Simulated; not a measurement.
# BTe (GaSe-type monolayer type, one sheet): from bands to localised orbitals, part 3 of 4

Where do the localised orbitals of BTe (GaSe-type monolayer type, one sheet) sit, how far are they spread, and how do the settings change that? Plan: PBE, anion s p, 6×6×1; PBE, anion s p, 12×12×1; PBE, anion p, 6×6×1; PBE, all s p, disentangled, 6×6×1; r2SCAN, anion s p, 6×6×1; r2SCAN, anion p, 6×6×1; PBE with spin-orbit coupling, anion s p, 6×6×1; PBE with spin-orbit coupling, all s p, disentangled, 6×6×1 (level, trial orbitals, Wannier mesh).

Plane waves, PAW; one sheet in a cell with vacuum, so ε is a mean over the cell's height; no spin-orbit coupling unless a run is so named. The steps go on from the part before.

### Step 6. r2SCAN, anion s p, 6×6×1

input.yaml reads:

```yaml
crystal:
  lattice:
    - [3.5560515855, 0.0, 0.0]
    - [-1.7780257928, 3.0796310102, 0.0]
    - [0.0, 0.0, 30.880528004]
  atoms:
    - { symbol: B, position: [0.3333333333, 0.6666666667, 0.3839327285] }
    - { symbol: B, position: [0.3333333333, 0.6666666667, 0.3284903233] }
    - { symbol: Te, position: [0.6666666667, 0.3333333333, 0.4178652488] }
    - { symbol: Te, position: [0.6666666667, 0.3333333333, 0.294557803] }
  periodic: [true, true, false]
kpoints:
  mp_grid: { grid: [6, 6, 1] }
  band_path:
    path:
      - [0, 0, 0]
      - [0.5, 0, 0]
      - [0.3333333333333, 0.3333333333333, 0]
      - [0, 0, 0]
    npoints: 10
hamiltonian:
  xc: r2scan
scf:
  occupations: { method: fixed }
  n_extra_bands: 6
output:
  forces: false
  stress: false
  eigenvalues: true
  wannier:
    kmesh: [6, 6, 1]
    projections: [{ species: Te, l: s, shell: 5 }, { species: Te, l: p, shell: 5 }]
    minimise: true
    write_hr: true
    conv_tol: 1.0e-08
    max_iter: 3000
```

The log of the run, shortened:

```text
scf.n_extra_bands = 6 over 19 filled bands (N_el = 38.0): the run solves 25 bands
[...]
Pseudopotentials: kind: paw
Pseudopotential: B, paw, valence charge 3, recommended cutoff 500 eV (meta_gga), B.paw
Pseudopotential: Te, paw, valence charge 16, recommended cutoff 500 eV (meta_gga), Te.paw
Functional definition: r2SCAN
[...]
Crystal: 4 atoms, lattice volume = 338.183 Å³
[...]
SCF converged after 8 iterations
Free energy (F): -14302.044228 eV
[...]
E sigma→0 (E₀):  -14302.044228 eV
Fermi energy:    -4.821986 eV
[...]
--- Band table (eV; the first three rows and the last of 7) ---
[...]
  ° read free of the cell's end (the report's vacuum.weakly_bound_levels)
Wannier search: line search 1 of at most 3000: gauge-dependent spread (as the search counts it) 6.1135588 Å², largest recent change 1.6e0 Å² and fall left 6.1e-2 Å² against conv_tol 1.0e-8 Å², 0 stops escaped
```

Wall time 28 s (1 × NVIDIA H100 80GB HBM3 with 2 threads of AMD EPYC 7R13 (Zen 3), shared host); peak host memory 1.7 GiB.

wannier.win names the bands that the functions span: 11-12, combinations of 13-19 (counted from 1; 19 are filled). Combinations are drawn from entangled bands, so such a model needn't follow any one band.

The head of wannier.spreads.toml:

```toml
omega_i_ang2 = 13.313482111783912
omega_d_ang2 = 0.01574111193019768
omega_od_ang2 = 1.3268500922881474
omega_total_ang2 = 14.656073316002258
least_projectability = 0.5334344152306141
b_vectors_match_mmn = true
n_iter = 27
converged = true
rejected_fitted_steps = 0
```

The functions (centres in Å, on-site energies from the top of the filled bands):

```
n      x      y       z  spread (Å²)  on-site (eV)  nearest atoms  distance (Å)
1  1.778  1.027  13.441        1.822        -5.837            Te3          0.54
2  1.778  1.027   8.559        1.822        -5.837            Te4          0.54
3  0.976  1.490  12.380        1.835        -6.501            Te3          1.06
4  2.580  1.490  12.380        1.835        -6.501            Te3          1.06
5  1.778  0.101  12.380        1.835        -6.501            Te3          1.06
6  2.580  1.490   9.620        1.835        -6.501            Te4          1.06
7  0.976  1.490   9.620        1.835        -6.501            Te4          1.06
8  1.778  0.101   9.620        1.835        -6.501            Te4          1.06
```

Along the path each interpolated band stays within 0.03, 0.01, 1.14, 0.06, 0.87, 0.39, 0.65, 0.05 eV of the nearest computed level, from the lowest band up.

Misses of an eV or more mean that the model does not follow those bands.

### Step 7. r2SCAN, anion p, 6×6×1

input.yaml: that of step 6 with these lines changed.

```diff
@@ -31,3 +31,3 @@
     kmesh: [6, 6, 1]
-    projections: [{ species: Te, l: s, shell: 5 }, { species: Te, l: p, shell: 5 }]
+    projections: [{ species: Te, l: p, shell: 5 }]
     minimise: true
```

The log of the run, shortened:

```text
scf.n_extra_bands = 6 over 19 filled bands (N_el = 38.0): the run solves 25 bands
[...]
[... 4 set-up lines as earlier in the session ...]
[...]
Crystal: 4 atoms, lattice volume = 338.183 Å³
[...]
SCF converged after 8 iterations
Free energy (F): -14302.044228 eV
[...]
E sigma→0 (E₀):  -14302.044228 eV
Fermi energy:    -4.821986 eV
[...]
--- Band table (eV; the first three rows and the last of 7) ---
[...]
  ° read free of the cell's end (the report's vacuum.weakly_bound_levels)
Wannier search: line search 1 of at most 3000: gauge-dependent spread (as the search counts it) 1.3061779 Å², largest recent change 4.1e-1 Å² and fall left 1.4e-3 Å² against conv_tol 1.0e-8 Å², 0 stops escaped
```

Wall time 27 s (1 × NVIDIA H100 80GB HBM3 with 2 threads of AMD EPYC 7R13 (Zen 3), shared host); peak host memory 1.7 GiB.

wannier.win names the bands that the functions span: combinations of 13-19 (counted from 1; 19 are filled). Combinations are drawn from entangled bands, so such a model needn't follow any one band.

The head of wannier.spreads.toml:

```toml
omega_i_ang2 = 17.615348283419323
omega_d_ang2 = 0.07333457476817723
omega_od_ang2 = 1.1994408790733644
omega_total_ang2 = 18.888123737260866
least_projectability = 0.44619738379157825
b_vectors_match_mmn = true
n_iter = 30
converged = true
rejected_fitted_steps = 0
```

The functions (centres in Å, on-site energies from the top of the filled bands):

```
n      x      y       z  spread (Å²)  on-site (eV)  nearest atoms  distance (Å)
1  1.894  1.094  12.920        2.866        -3.461            Te3          0.14
2  1.504  1.344  12.533        3.289        -4.359            Te3          0.56
3  1.916  0.630  12.533        3.289        -4.359            Te3          0.56
4  1.894  1.094   9.080        2.866        -3.461            Te4          0.14
5  1.504  1.344   9.467        3.289        -4.359            Te4          0.56
6  1.916  0.630   9.467        3.289        -4.359            Te4          0.56
```

Along the path each interpolated band stays within 1.58, 0.54, 1.05, 0.60, 0.76, 0.05 eV of the nearest computed level, from the lowest band up.

Misses of an eV or more mean that the model does not follow those bands.

### Step 8. PBE with spin-orbit coupling, anion s p, 6×6×1

input.yaml: that of step 7 with these lines changed.

```diff
@@ -21,3 +21,3 @@
 hamiltonian:
-  xc: r2scan
+  xc: pbe
 scf:
@@ -25,2 +25,5 @@
   n_extra_bands: 6
+magnetization:
+  noncollinear: true
+  spin_orbit: true
 output:
@@ -31,3 +34,3 @@
     kmesh: [6, 6, 1]
-    projections: [{ species: Te, l: p, shell: 5 }]
+    projections: [{ species: Te, l: s, shell: 5 }, { species: Te, l: p, shell: 5 }]
     minimise: true
```

The log of the run, shortened:

```text
scf.n_extra_bands = 6 over 38 filled bands (N_el = 38.0): the run solves 44 bands
[...]
Pseudopotentials: kind: paw_fr
Pseudopotential: B, paw_fr, valence charge 3, recommended cutoff 420 eV (normal), B.paw#standard-fr
Pseudopotential: Te, paw_fr, valence charge 16, recommended cutoff 420 eV (normal), Te.paw#standard-fr
[... 1 set-up line as earlier in the session ...]
[...]
Free energy (F): -14276.321947 eV
[...]
E sigma→0 (E₀):  -14276.321947 eV
Fermi energy:    -4.372580 eV
[...]
--- Band table (eV; the first three rows and the last of 7) ---
[...]
Wannier search: line search 1 of at most 3000: gauge-dependent spread (as the search counts it) 11.9439110 Å², largest recent change 2.0e0 Å² and fall left 8.2e-2 Å² against conv_tol 1.0e-8 Å², 0 stops escaped
WARN: <dir> a band of the set crosses the run's gap, since the projections lie in filled bands at some points and in empty ones at others. For the bands on one side, type output.wannier.disentanglement.window
```

Run time: 31 s. Hardware: 1 × NVIDIA H100 80GB HBM3 with 2 threads of AMD EPYC 7R13 (Zen 3), shared host; peak host memory 1.4 GiB.

wannier.win names the bands that the functions span: 21-24, combinations of 25-44 (counted from 1; 38 are filled). Combinations are drawn from entangled bands, so such a model needn't follow any one band.

The head of wannier.spreads.toml:

```toml
omega_i_ang2 = 27.64495739002973
omega_d_ang2 = 0.047154306003224705
omega_od_ang2 = 3.2519804031777397
omega_total_ang2 = 30.944092099210696
least_projectability = 0.6963285074960771
b_vectors_match_mmn = true
n_iter = 51
converged = true
rejected_fitted_steps = 5
```

The functions (centres in Å, on-site energies from the top of the filled bands):

```
 n      x      y       z  spread (Å²)  on-site (eV)  nearest atoms  distance (Å)
 1  1.778  1.027  13.449        1.829        -5.600            Te3          0.55
 2  1.778  1.027  13.449        1.829        -5.600            Te3          0.55
 3  1.778  1.027   8.551        1.829        -5.600            Te4          0.55
 4  1.778  1.027   8.551        1.829        -5.600            Te4          0.55
 5  2.507  1.447  12.439        1.969        -6.463            Te3          0.96
 6  2.507  1.447  12.439        1.969        -6.463            Te3          0.96
 7  1.049  1.447  12.439        1.969        -6.463            Te3          0.96
 8  1.049  1.447  12.439        1.969        -6.463            Te3          0.96
 9  1.778  0.185  12.439        1.969        -6.463            Te3          0.96
10  1.778  0.185  12.439        1.969        -6.463            Te3          0.96
11  2.507  1.447   9.561        1.969        -6.463            Te4          0.96
12  2.507  1.447   9.561        1.969        -6.463            Te4          0.96
13  1.049  1.447   9.561        1.969        -6.463            Te4          0.96
14  1.049  1.447   9.561        1.969        -6.463            Te4          0.96
15  1.778  0.185   9.561        1.969        -6.463            Te4          0.96
16  1.778  0.185   9.561        1.969        -6.463            Te4          0.96
```

Along the path each interpolated band stays within 0.03, 0.03, 0.01, 0.01, 1.34, 1.34, 0.07, 0.07, 0.94, 0.94, 0.25, 0.36 and so on, 0.48 at most for the rest, eV of the nearest computed level, from the lowest band up.

Misses of an eV or more mean that the model does not follow those bands.

[end of part 3 of 4]
